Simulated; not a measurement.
# HgPdF4: a trial structure relaxed

Where does HgPdF4 go from the start given, RbAlF4 type (P4/mmm, No. 123)?


Computed with an electronic-structure code (DFT PBE, scalar-relativistic, plane waves, PAW, unless a step's input says otherwise).

2 further runs of the same task are left out: 2 set aside as unsound or not needed. Runs told in other sessions of the task aren't counted.

### Step 1. The starting structure

Symmetry: P4/mmm, No. 123, tetragonal system. Conventional cell: a = 3.655 Å, b = 3.655 Å, c = 6.299 Å, α = 90.00°, β = 90.00°, γ = 90.00°. Hg (site symmetry 4/mmm) has 8 F at 2.94 Å in its first shell of neighbours. Around Pd (site symmetry 4/mmm) lie 6 F at 1.74 to 1.83 Å. F (site symmetry mmm) has 2 Pd at 1.83 Å in its first shell of neighbours. F (site symmetry 4mm) has 1 Pd at 1.74 Å in its first shell of neighbours.

As a file:

```
CELL_PARAMETERS angstrom
3.65476 0.00000 0.00000
0.00000 3.65476 0.00000
0.00000 0.00000 6.29947
ATOMIC_POSITIONS crystal
Hg 0.50000 0.50000 0.50000
Pd 0.00000 0.00000 0.00000
F 0.50000 0.00000 0.00000
F 0.00000 0.50000 0.00000
F 0.00000 0.00000 0.27700
F 0.00000 0.00000 0.72300
```

This is candidate A: RbAlF4 type (P4/mmm, No. 123).

### Step 2. A first look at the start (candidate A)

File input.yaml:

```yaml
crystal:
  lattice:
    - [3.6547563398, 0.0, 0.0]
    - [0.0, 3.6547563398, 0.0]
    - [0.0, 0.0, 6.2994749234]
  atoms:
    - { symbol: Hg, position: [0.5, 0.5, 0.5] }
    - { symbol: Pd, position: [0.0, 0.0, 0.0] }
    - { symbol: F, position: [0.5, 0.0, 0.0] }
    - { symbol: F, position: [0.0, 0.5, 0.0] }
    - { symbol: F, position: [0.0, 0.0, 0.277] }
    - { symbol: F, position: [0.0, 0.0, 0.723] }
basis:
  ecutwfc: 420
kpoints:
  mp_grid: { grid: [6, 6, 4] }
hamiltonian:
  xc: pbe
scf:
  occupations: { method: gaussian, width: 0.1 }
  lower_state_search: "off"
output:
  forces: true
  stress: true
  eigenvalues: true
```

On the command line:

```bash
dft run input.yaml --threads 1 --pin off --max-ram 2560MiB --backend cpu --events-out ev --progress --plain --runs-dir out
```

Output, shortened:

```text
[...]
SCF converged after 9 iterations
Free energy (F): -24012.579046 eV
[...]
E sigma→0 (E₀):  -24012.571637 eV
Entropy (-TS):   -0.014818 eV (-2.470 meV/atom)
Fermi energy:    8.435456 eV
[...]
--- Forces (eV/Å), atoms counted from 1 ---
  atom   1  Hg     0.00000000    -0.00000000     0.00000000
  atom   2  Pd     0.00000000     0.00000000     0.00000000
  atom   3  F      0.00000000    -0.00000000     0.00000000
  atom   4  F      0.00000000     0.00000000     0.00000000
  atom   5  F     -0.00000000     0.00000000     5.99847173
  atom   6  F     -0.00000000     0.00000000    -5.99847173
[...]
--- Stress (GPa, compression-positive) ---
       34.007156       0.000000       0.000000
        0.000000      34.007156       0.000000
        0.000000       0.000000      45.278975
  P = ⅓ Tr σ = 37.7644 GPa (377.644 kbar)
--- Band table (eV; the first three rows and the last of 30) ---
[...]
```

Wall time 6.3 s (1 thread of Arm Neoverse V2, shared host); peak memory 0.38 GiB.

From the probe: pressure 37.8 GPa, largest force 6.00 eV/Å, gap on this mesh none (metal). With stress or forces this large, a rough relaxation on a coarse mesh goes ahead of the careful one.

### Step 3. Rough relaxation on the coarse mesh (candidate A)

Edit input.yaml of step 2 so:

```diff
@@ -25 +25,6 @@
   eigenvalues: true
+relax:
+  adjacent_minimum: "off"
+  f_tol: 0.04
+  max_steps: 70
+  cell: { stress_tol: 0.4 }
```

On the command line:

```bash
dft run input.yaml --threads 1 --pin off --max-ram 2560MiB --backend cpu --events-out ev --progress --plain --runs-dir out
```

Output:

```text
Warning: RAYON_NUM_THREADS=1 ignored (pool sized by the plan → 1); use --threads N
Engine: dft, aarch64-unknown-linux-gnu
Pseudopotentials: kind: paw
Pseudopotential: Hg, paw, valence charge 20, recommended cutoff 420 eV (normal), Hg.paw
Pseudopotential: Pd, paw, valence charge 18, recommended cutoff 420 eV (normal), Pd.paw
Pseudopotential: F, paw, valence charge 7, recommended cutoff 420 eV (normal), F.paw
Functional definition: PBE
  parameter kappa = 0.804
  parameter beta = 0.06672455060314922
  exchange = pbe_x(kappa = kappa, mu = beta*pi^2/3)
  correlation = pbe_c(beta = beta)
Crystal: 6 atoms, lattice volume = 84.144 Å³
Basis set: ecut = 420 eV, 1637 PW (Γ), exchange–correlation on 50×50×90 points (8 copies of the dense FFT grid, shifted against one another)
Bands: 40, of which v1, the nominal top of the filled ones, is band 33 counted from 1 (32 counted from 0)
Symmetry: 16 space group operations
Space group: P4/mmm (ITA 123), of the structure as read, at distance tolerance 4.4e-5 Å
k-points: 30 of 144
Non-local potential: Hg, projectors of the file, l = 0: 3, l = 1: 2, l = 2: 2, l = 3: 1
Non-local potential: Pd, projectors of the file, l = 0: 2, l = 1: 2, l = 2: 2, l = 3: 1
Non-local potential: F, projectors of the file, l = 0: 2, l = 1: 2, l = 2: 1
PAW form: soft (Blöchl's): semilocal exchange-correlation on the pseudo side does not see the compensation charge
PAW one-centre angular grid: Hg, 590 points (default); XC on 64 Gauss nodes
PAW one-centre angular grid: Pd, 590 points (default); XC on 64 Gauss nodes
PAW one-centre angular grid: F, 110 points (default); XC on 64 Gauss nodes
Initial density: superposition of atomic densities (neutral atoms: chi_scale 0, normalization atom), corrected by the library's trained network
Initial wavefunctions: pseudopotential atomic-orbital guess
Functional: x = pbe(κ = 0.804, μ = 0.2195149727645171), c = pbe(β = 0.06672455060314922)
SCF iter   1: F=—  HF=-24012.608889 eV  |F-HF|=—  |Δ(HF+E_count)|=         —  Δρ=1.26e-2  dr2=2.75e-1  ethr=1.77e-3  ⟨swp⟩=6.1  Hψ=4875  notcnv=0  defer=11
preconditioner: auto → LDOS  [metal: Δε(μ)=0.028 eV  Ē_g=14.736 eV  σ=0.100 eV  W_gap=0.16  n_scr=20 (ndim 8)  ℏωp=28.6 eV  f_vac=0.126  D(μ)=2.06/eV (n_scr^D=16)  β→1.0]
SCF iter   2: F=—  HF=-24012.580702 eV  |F-HF|=—  |Δ(HF+E_count)|=   2.82e-2  Δρ=6.70e-3  dr2=4.16e-2  ethr=4.17e-4  ⟨swp⟩=2.0  Hψ=1568  notcnv=0  defer=48
SCF iter   3: F=—  HF=-24012.578858 eV  |F-HF|=—  |Δ(HF+E_count)|=   1.84e-3  Δρ=1.92e-3  dr2=3.89e-3  ethr=6.30e-5  ⟨swp⟩=2.6  Hψ=1874  notcnv=0  defer=48
SCF iter   4: F=—  HF=-24012.578412 eV  |F-HF|=—  |Δ(HF+E_count)|=   4.46e-4  Δρ=7.53e-4  dr2=4.28e-4  ethr=5.90e-6  ⟨swp⟩=2.3  Hψ=1880  notcnv=0  defer=48
SCF iter   5: F=—  HF=-24012.578297 eV  |F-HF|=—  |Δ(HF+E_count)|=   1.15e-4  Δρ=1.90e-4  dr2=2.36e-5  ethr=6.49e-7  ⟨swp⟩=2.0  Hψ=1765  notcnv=0  defer=48
SCF iter   6: F=—  HF=-24012.579047 eV  |F-HF|=—  |Δ(HF+E_count)|=   7.50e-4  Δρ=1.24e-4  dr2=1.26e-5  ethr=3.57e-8  ⟨swp⟩=2.1  Hψ=1993  notcnv=0  defer=48
SCF iter   7: F=—  HF=-24012.579047 eV  |F-HF|=—  |Δ(HF+E_count)|=   1.46e-7  Δρ=4.55e-5  dr2=1.82e-6  ethr=1.91e-8  ⟨swp⟩=1.0  Hψ=1148  notcnv=0  defer=48
SCF iter   8: F=—  HF=-24012.579046 eV  |F-HF|=—  |Δ(HF+E_count)|=   1.67e-7  Δρ=1.90e-5  dr2=3.21e-7  ethr=2.76e-9  ⟨swp⟩=2.0  Hψ=1962  notcnv=0  defer=48
SCF iter   9: F=-24012.579046 eV  HF=-24012.579046 eV  |F-HF|=4.01e-8  |Δ(HF+E_count)|=   2.60e-8  Δρ=6.92e-6  dr2=4.98e-8  ethr=1.52e-10  ⟨swp⟩=9.4  Hψ=4563  notcnv=0
SCF 1 converged in 9 iterations: F = -24012.579046 eV  dr2 = 4.98e-8
relax step   1: F+E_penalty+E_count = -24012.57904639 eV  Δ(F+E_penalty+E_count) = +0.000e0 eV  max|allowed force component| = 5.998e0 eV/Å  Δτ_max = 0.0000 Å  P = +37.764 GPa  Ω = 84.144 Å³  (9 SCF iters, dr2 threshold 1.00e-7 eV, accepted)
Crystal: 6 atoms, lattice volume = 95.967 Å³
Basis set: ecut = 420 eV, 1869 PW (Γ), exchange–correlation on 50×50×90 points (8 copies of the dense FFT grid, shifted against one another)
Initial density: handed on by an earlier stage of this run
Initial wavefunctions: those handed on with the density
SCF iter   1: F=—  HF=-24015.328286 eV  |F-HF|=—  |Δ(HF+E_count)|=         —  Δρ=5.26e-2  dr2=7.68e0  ethr=3.10e-3  ⟨swp⟩=6.4  Hψ=4838  notcnv=0  defer=12
preconditioner: auto → LDOS  [insulator: Δε(μ)=0.209 eV  Ē_g=13.773 eV  σ=0.100 eV  W_gap=0.55  n_scr=36 (ndim 8)  ℏωp=26.8 eV  f_vac=0.169  D(μ)=0.99/eV (n_scr^D=2)  ε∞_Penn≈4.8  β→1.0]
SCF iter   2: F=—  HF=-24015.164170 eV  |F-HF|=—  |Δ(HF+E_count)|=   1.64e-1  Δρ=5.55e-2  dr2=6.24e0  ethr=3.10e-3  ⟨swp⟩=2.9  Hψ=2225  notcnv=0  defer=50
SCF iter   3: F=—  HF=-24014.534322 eV  |F-HF|=—  |Δ(HF+E_count)|=   6.30e-1  Δρ=5.01e-3  dr2=1.60e-2  ethr=3.10e-3  ⟨swp⟩=2.2  Hψ=1603  notcnv=0  defer=48
SCF iter   4: F=—  HF=-24014.534976 eV  |F-HF|=—  |Δ(HF+E_count)|=   6.54e-4  Δρ=2.07e-3  dr2=3.50e-3  ethr=2.43e-5  ⟨swp⟩=2.0  Hψ=2400  notcnv=0  defer=48
SCF iter   5: F=—  HF=-24014.534794 eV  |F-HF|=—  |Δ(HF+E_count)|=   1.81e-4  Δρ=7.17e-4  dr2=6.53e-4  ethr=5.31e-6  ⟨swp⟩=2.6  Hψ=1952  notcnv=0  defer=48
SCF iter   6: F=—  HF=-24014.534740 eV  |F-HF|=—  |Δ(HF+E_count)|=   5.37e-5  Δρ=3.27e-4  dr2=5.79e-5  ethr=9.89e-7  ⟨swp⟩=2.1  Hψ=1584  notcnv=0  defer=48
SCF iter   7: F=—  HF=-24014.536164 eV  |F-HF|=—  |Δ(HF+E_count)|=   1.42e-3  Δρ=1.67e-4  dr2=1.88e-5  ethr=8.77e-8  ⟨swp⟩=2.0  Hψ=2081  notcnv=0  defer=48
SCF iter   8: F=—  HF=-24014.536162 eV  |F-HF|=—  |Δ(HF+E_count)|=   1.69e-6  Δρ=6.96e-5  dr2=4.86e-6  ethr=2.85e-8  ⟨swp⟩=2.6  Hψ=1765  notcnv=0  defer=48
SCF iter   9: F=-24014.536162 eV  HF=-24014.536162 eV  |F-HF|=7.62e-8  |Δ(HF+E_count)|=   2.62e-7  Δρ=1.37e-5  dr2=1.32e-7  ethr=9.09e-10  ⟨swp⟩=9.3  Hψ=4902  notcnv=0
SCF 2 converged in 9 iterations: F = -24014.536162 eV  dr2 = 1.32e-7
relax step   2: F+E_penalty+E_count = -24014.53616173 eV  Δ(F+E_penalty+E_count) = -1.957e0 eV  max|allowed force component| = 1.958e0 eV/Å  Δτ_max = 0.0419 Å  P = +10.954 GPa  Ω = 95.967 Å³  energy of the carried Pulay correction = -4.083e-2 eV  (9 SCF iters, dr2 threshold 6.00e-7 eV, accepted)
Crystal: 6 atoms, lattice volume = 98.622 Å³
Basis set: ecut = 420 eV, 1941 PW (Γ), exchange–correlation on 50×50×90 points (8 copies of the dense FFT grid, shifted against one another)
iter 1 solved again at ethr=2.82e-3 eV; its pass at ethr=3.10e-3 eV (dr2=1.86e0 eV) is discarded
SCF iter   1: F=—  HF=-24014.983947 eV  |F-HF|=—  |Δ(HF+E_count)|=         —  Δρ=3.25e-2  dr2=1.87e0  ethr=2.82e-3  ⟨swp⟩=1.5  Hψ=5336  notcnv=0
preconditioner: auto → LDOS  [metal: Δε(μ)=0.041 eV  Ē_g=13.191 eV  σ=0.100 eV  W_gap=0.22  n_scr=36 (ndim 8)  ℏωp=26.4 eV  f_vac=0.174  D(μ)=4.36/eV (n_scr^D=36)  β→1.0]
SCF iter   2: F=—  HF=-24014.841124 eV  |F-HF|=—  |Δ(HF+E_count)|=   1.43e-1  Δρ=1.06e-2  dr2=6.47e-2  ethr=2.82e-3  ⟨swp⟩=2.0  Hψ=1399  notcnv=0
SCF iter   3: F=—  HF=-24014.859272 eV  |F-HF|=—  |Δ(HF+E_count)|=   1.81e-2  Δρ=3.64e-3  dr2=1.16e-2  ethr=9.80e-5  ⟨swp⟩=2.0  Hψ=2448  notcnv=0  defer=42
SCF iter   4: F=—  HF=-24014.856557 eV  |F-HF|=—  |Δ(HF+E_count)|=   2.72e-3  Δρ=1.71e-3  dr2=4.52e-3  ethr=1.76e-5  ⟨swp⟩=2.2  Hψ=2068  notcnv=0  defer=42
SCF iter   5: F=—  HF=-24014.856055 eV  |F-HF|=—  |Δ(HF+E_count)|=   5.01e-4  Δρ=8.91e-4  dr2=1.56e-3  ethr=6.85e-6  ⟨swp⟩=1.0  Hψ=1158  notcnv=0  defer=42
SCF iter   6: F=—  HF=-24014.855779 eV  |F-HF|=—  |Δ(HF+E_count)|=   2.76e-4  Δρ=3.82e-4  dr2=2.12e-4  ethr=2.36e-6  ⟨swp⟩=1.0  Hψ=1158  notcnv=0  defer=42
SCF iter   7: F=—  HF=-24014.857332 eV  |F-HF|=—  |Δ(HF+E_count)|=   1.55e-3  Δρ=1.60e-4  dr2=1.57e-5  ethr=3.22e-7  ⟨swp⟩=2.1  Hψ=1903  notcnv=0  defer=42
SCF iter   8: F=—  HF=-24014.857329 eV  |F-HF|=—  |Δ(HF+E_count)|=   2.97e-6  Δρ=3.56e-5  dr2=1.33e-6  ethr=2.37e-8  ⟨swp⟩=2.1  Hψ=1858  notcnv=0  defer=42
SCF iter   9: F=-24014.857329 eV  HF=-24014.857329 eV  |F-HF|=2.31e-7  |Δ(HF+E_count)|=   1.59e-7  Δρ=1.79e-5  dr2=3.02e-7  ethr=9.09e-10  ⟨swp⟩=9.1  Hψ=4700  notcnv=0
SCF 3 converged in 9 iterations: F = -24014.857329 eV  dr2 = 3.02e-7
relax step   3: F+E_penalty+E_count = -24014.85732877 eV  Δ(F+E_penalty+E_count) = -3.212e-1 eV  max|allowed force component| = 5.108e-1 eV/Å  Δτ_max = 0.0983 Å  P = +2.939 GPa  Ω = 98.622 Å³  energy of the carried Pulay correction = -4.927e-2 eV  (9 SCF iters, dr2 threshold 6.00e-7 eV, accepted)
[... 12 lines left out ...]
relax step   4: F+E_penalty+E_count = -24014.87374417 eV  Δ(F+E_penalty+E_count) = -1.642e-2 eV  max|allowed force component| = 1.738e-1 eV/Å  Δτ_max = 0.0032 Å  P = +0.044 GPa  Ω = 101.187 Å³  energy of the carried Pulay correction = -5.720e-2 eV  (7 SCF iters, dr2 threshold 6.00e-7 eV, accepted)
[... 10 lines left out ...]
relax step   5: F+E_penalty+E_count = -24014.87635852 eV  Δ(F+E_penalty+E_count) = -2.614e-3 eV  max|allowed force component| = 4.612e-2 eV/Å  Δτ_max = 0.0109 Å  P = -0.033 GPa  Ω = 100.910 Å³  energy of the carried Pulay correction = -5.635e-2 eV  (6 SCF iters, dr2 threshold 6.00e-7 eV, accepted)
[... 9 lines left out ...]
relax step   6: F+E_penalty+E_count = -24014.87683150 eV  Δ(F+E_penalty+E_count) = -4.730e-4 eV  max|allowed force component| = 2.353e-3 eV/Å  Δτ_max = 0.0010 Å  P = +0.023 GPa  Ω = 100.840 Å³  energy of the carried Pulay correction = -5.614e-2 eV  (5 SCF iters, dr2 threshold 1.33e-7 eV, accepted)
[... 14 lines left out ...]
relax step   7: F+E_penalty+E_count = -24015.08239628 eV  Δ(F+E_penalty+E_count) = -2.056e-1 eV  max|allowed force component| = 2.474e-4 eV/Å  Δτ_max = 0.0000 Å  P = +3.186 GPa  Ω = 100.840 Å³  stress off target by 3.83e0 GPa  SCF on the basis re-selected at this cell (its energy is not comparable with the rows above)  (9 SCF iters)
[... 13 lines left out ...]
relax step   8: F+E_penalty+E_count = -24015.11543768 eV  Δ(F+E_penalty+E_count) = -3.304e-2 eV  max|allowed force component| = 1.029e-2 eV/Å  Δτ_max = 0.0210 Å  P = +0.996 GPa  Ω = 104.471 Å³  energy of the carried Pulay correction = -1.367e-2 eV  (7 SCF iters, dr2 threshold 6.00e-7 eV, accepted)
[... 11 lines left out ...]
relax step   9: F+E_penalty+E_count = -24015.11277072 eV  Δ(F+E_penalty+E_count) = +2.667e-3 eV  max|allowed force component| = 6.160e-3 eV/Å  Δτ_max = 0.0146 Å  P = +0.098 GPa  Ω = 106.404 Å³  energy of the carried Pulay correction = -2.281e-2 eV  (6 SCF iters, dr2 threshold 6.00e-7 eV, accepted)
iter 1 solved again at ethr=4.35e-7 eV; its pass at ethr=3.10e-3 eV (dr2=2.87e-4 eV) is discarded
SCF iter   1: F=—  HF=-24015.133701 eV  |F-HF|=—  |Δ(HF+E_count)|=         —  Δρ=7.01e-4  dr2=6.66e-5  ethr=4.35e-7  ⟨swp⟩=2.8  Hψ=7598  notcnv=0
preconditioner: auto → LDOS  [metal: Δε(μ)=0.078 eV  Ē_g=12.725 eV  σ=0.100 eV  W_gap=0.37  n_scr=36 (ndim 8)  ℏωp=25.5 eV  f_vac=0.209  D(μ)=2.95/eV (n_scr^D=20)  β→1.0]
SCF iter   2: F=—  HF=-24015.136842 eV  |F-HF|=—  |Δ(HF+E_count)|=   3.14e-3  Δρ=3.76e-4  dr2=8.21e-5  ethr=1.01e-7  ⟨swp⟩=2.0  Hψ=1955  notcnv=0
SCF iter   3: F=—  HF=-24015.136803 eV  |F-HF|=—  |Δ(HF+E_count)|=   3.90e-5  Δρ=1.03e-4  dr2=5.10e-6  ethr=1.01e-7  ⟨swp⟩=2.0  Hψ=1935  notcnv=0
SCF iter   4: F=—  HF=-24015.136814 eV  |F-HF|=—  |Δ(HF+E_count)|=   1.11e-5  Δρ=1.71e-5  dr2=1.74e-7  ethr=7.73e-9  ⟨swp⟩=2.0  Hψ=1925  notcnv=0
SCF iter   5: F=—  HF=-24015.136815 eV  |F-HF|=—  |Δ(HF+E_count)|=   6.30e-7  Δρ=7.32e-6  dr2=5.52e-8  ethr=2.63e-10  ⟨swp⟩=2.5  Hψ=1960  notcnv=0
SCF iter   6: F=—  HF=-24015.136815 eV  |F-HF|=—  |Δ(HF+E_count)|=   1.33e-8  Δρ=3.10e-6  dr2=1.19e-8  ethr=8.36e-11  ⟨swp⟩=2.6  Hψ=1878  notcnv=0
SCF iter   7: F=-24015.136815 eV  HF=-24015.136815 eV  |F-HF|=1.40e-9  |Δ(HF+E_count)|=   2.14e-9  Δρ=1.11e-6  dr2=1.92e-9  ethr=5.82e-12  ⟨swp⟩=4.1  Hψ=3908  notcnv=0
SCF 10 converged in 7 iterations: F = -24015.136815 eV  dr2 = 1.92e-9
relax step  10: F+E_penalty+E_count = -24015.13681478 eV  Δ(F+E_penalty+E_count) = -2.404e-2 eV  max|allowed force component| = 5.479e-3 eV/Å  Δτ_max = 0.0000 Å  P = +0.191 GPa  Ω = 106.404 Å³  stress off target by 2.24e-1 GPa  SCF on the basis re-selected at this cell (its energy is not comparable with the rows above)  (7 SCF iters)
basis re-selected at this cell: Δ(F+E_penalty+E_count) = -2.404e-2 eV, ΔP = +0.093 GPa vs the last step (what re-selecting the basis moved, of the pressure what is left beyond the Pulay correction that the steps carried, after the strain that the cell walked since its last selection, with what the two solves' SCF thresholds leave and, on support functions, any second-order correction that the steps lacked; it is no measure of the basis error at this ecutwfc). This SCF's stress stands 2.24e-1 GPa from its target on what of the cell is left free (relax.cell.stress_tol is 4.00e-1 GPa) and its largest allowed force component is 5.48e-3 eV/Å (relax.f_tol is 4.00e-2 eV/Å): within both
SCF converged after 7 iterations
Free energy (F): -24015.136815 eV
Harris-Foulkes:  -24015.136815 eV  (|F-HF|=1.40e-9)
Internal energy: -24015.122050 eV  (E = F + TS)
E sigma→0 (E₀):  -24015.129432 eV
Entropy (-TS):   -0.014765 eV (-2.461 meV/atom)
Fermi energy:    4.508898 eV
--- Per-component energies (eV) ---
  E_band       = -1103.820357
  E_kinetic    = 1928.154492
  E_local      = -8945.581683  (includes V_loc(G=0)·N_el)
  E_nonlocal   = 586.863406
  E_hartree    = 3615.507704
  E_xc         = -700.865028
  E_vxc        = -872.813452  (∫ρ·V_xc dr)
  E_paw        = -14494.622112  (= ΣΔE_a)
  E_vpaw       = -1031.469742  (= ΣTr[D̂ρ^β])
  E_aug_tail   = 0.009403  (compensation charges beyond the density's cutoff)
  E_ewald      = -6004.588233
  E_smearing   = -0.014765  (= −TS)
  E_closure    = -0.000000  (closes the sum)
  Σ components = -24015.136815   (vs F -24015.136815, Δ=0.00e0)
--- Forces (eV/Å), atoms counted from 1 ---
  atom   1  Hg     0.00000000     0.00000000     0.00000000
  atom   2  Pd     0.00000000     0.00000000     0.00000000
  atom   3  F     -0.00000000    -0.00000000     0.00000000
  atom   4  F      0.00000000     0.00000000     0.00000000
  atom   5  F     -0.00000000     0.00000000    -0.00547889
  atom   6  F      0.00000000     0.00000000     0.00547889
  max |Σ_I F_I| component: 1.18e-30 eV/Å
--- Stress (GPa, compression-positive) ---
        0.175430       0.000000       0.000000
        0.000000       0.175430       0.000000
        0.000000       0.000000       0.223605
  P = ⅓ Tr σ = 0.1915 GPa (1.915 kbar)
--- Band table (eV; the first three rows and the last of 30) ---
  k-point 0: bands = ["-108.2092", "-80.8312", "-56.6912", "-56.6851", "-56.6851", "-46.7101", "-46.4060", "-46.4060", "-18.2937", "-17.9676", "-17.4291", "-17.1187", "-1.6239", "-0.6125", "-0.6125", "-0.2494", "-0.1510", "-0.1510", "-0.0814", "0.0357", "0.4727", "0.5854", "0.5854", "1.3611", "1.3829", "1.3829", "1.6924", "1.7036", "1.7036", "1.9366", "2.8614", "2.8847", "3.4139", "3.4139", "4.8292", "9.9810", "11.6912", "13.8125", "13.8125", "16.1872"]
  k-point 1: bands = ["-108.2092", "-80.8312", "-56.6912", "-56.6851", "-56.6851", "-46.7101", "-46.4060", "-46.4060", "-18.2918", "-17.9676", "-17.3898", "-17.1637", "-1.3885", "-0.6211", "-0.6211", "-0.2517", "-0.1717", "-0.1061", "-0.1061", "0.0358", "0.4439", "0.4779", "0.4779", "1.2044", "1.3640", "1.3886", "1.3886", "1.8354", "1.8354", "1.9365", "2.8847", "3.2125", "3.3417", "3.3417", "4.9402", "9.3066", "12.7460", "13.8005", "13.8005", "16.3095"]
  k-point 2: bands = ["-108.2092", "-80.8312", "-56.6912", "-56.6851", "-56.6851", "-46.7101", "-46.4061", "-46.4061", "-18.2899", "-17.9676", "-17.3176", "-17.2416", "-1.0015", "-0.6292", "-0.6292", "-0.4052", "-0.2539", "-0.0489", "-0.0489", "0.0359", "0.3652", "0.3691", "0.3691", "0.8756", "1.3676", "1.3919", "1.3919", "1.9363", "1.9676", "1.9676", "2.8847", "3.2594", "3.2594", "3.4558", "5.0468", "8.8638", "13.7886", "13.7886", "13.8812", "15.9911"]
  k-point 29: bands = ["-108.2092", "-80.8311", "-56.6911", "-56.6856", "-56.6856", "-46.7097", "-46.4116", "-46.4116", "-17.8542", "-17.8542", "-17.3390", "-17.2231", "-2.9354", "-2.7747", "-1.0518", "-0.7915", "-0.7748", "-0.7748", "-0.3593", "-0.2237", "-0.2237", "-0.0162", "0.1062", "0.8248", "1.8031", "1.8031", "1.9900", "1.9928", "1.9928", "3.6997", "3.6997", "3.9476", "4.5540", "6.6429", "7.0063", "10.2815", "10.2815", "11.3295", "15.1028", "15.1028"]
--- Relaxed structure (8 steps of the walk, 8 accepted, 2 SCFs on fresh bases) ---
  F+E_penalty+E_count = -24015.13681478 eV   max|allowed force component| = 5.479e-3 eV/Å   (the final SCF, on the basis selected at the relaxed cell)
  cell:  # Å, volume = 106.4042 Å³
    - [4.0228646236863055, 1.4456650684215328e-33, 0.0]
    - [-1.285035616374696e-33, 4.0228646236863055, 0.0]
    - [0.0, 0.0, 6.574878776561656]
  atoms:
    - { symbol: Hg, position: [0.5, 0.5, 0.5] }
    - { symbol: Pd, position: [5.203782805905116e-34, 7.843584150844259e-35, -3.671678453777179e-19] }
    - { symbol: F, position: [0.5, 8.502290835136045e-35, -3.671678453777179e-19] }
    - { symbol: F, position: [-1.9845597322678492e-33, 0.5, -3.671678453777179e-19] }
    - { symbol: F, position: [-3.8513756447185405e-34, -2.1759620547503425e-35, 0.294972019660862] }
    - { symbol: F, position: [-2.7995034082400936e-34, 8.20896051478736e-35, 0.7050279803391378] }
```

It took 76 s on 1 thread of Arm Neoverse V2, shared host; peak memory 0.42 GiB.

Relaxation path:

| step | energy from step 1 (eV/cell) | largest force component (eV/Å) | pressure (GPa) | volume (Å³) |
| --- | --- | --- | --- | --- |
| 1 | 0.0000 | 5.9985 | 37.76 | 84.14 |
| 2 | -1.9571 | 1.9582 | 10.95 | 95.97 |
| 3 | -2.2783 | 0.5108 | 2.94 | 98.62 |
| 4 | -2.2947 | 0.1738 | 0.04 | 101.19 |
| 5 | -2.2973 | 0.0461 | -0.03 | 100.91 |
| 6 | -2.2978 | 0.0024 | 0.02 | 100.84 |
| 7 | -2.5034 | 0.0002 | 3.19 | 100.84 |
| 8 | -2.5364 | 0.0103 | 1.00 | 104.47 |
| 9 | -2.5337 | 0.0062 | 0.10 | 106.40 |
| 10 | -2.5578 | 0.0055 | 0.19 | 106.40 |

Step 1 is the start. Steps 7, 10 each repeat the geometry before them on a plane-wave basis chosen anew, so the energy can jump there without any move. The walk judges its steps with a correction for the finite basis (Pulay term) that this column leaves out, so accepted steps can climb here and lower ones be refused.

|  | before | after | change |
| --- | --- | --- | --- |
| a (Å) | 3.655 | 4.023 | +10.1 % |
| b (Å) | 3.655 | 4.023 | +10.1 % |
| c (Å) | 6.299 | 6.575 | +4.4 % |
| volume (Å³/atom) | 14.02 | 17.73 | +26.5 % |
| shortest distance (Å) | 1.745 | 1.939 | +11.1 % |
| space group (0.01 Å) | P4/mmm | P4/mmm | same |


The run keeps the 16 symmetry operations of the start, so it could not have lowered the symmetry.

(Part 1 of 2 ends here.)
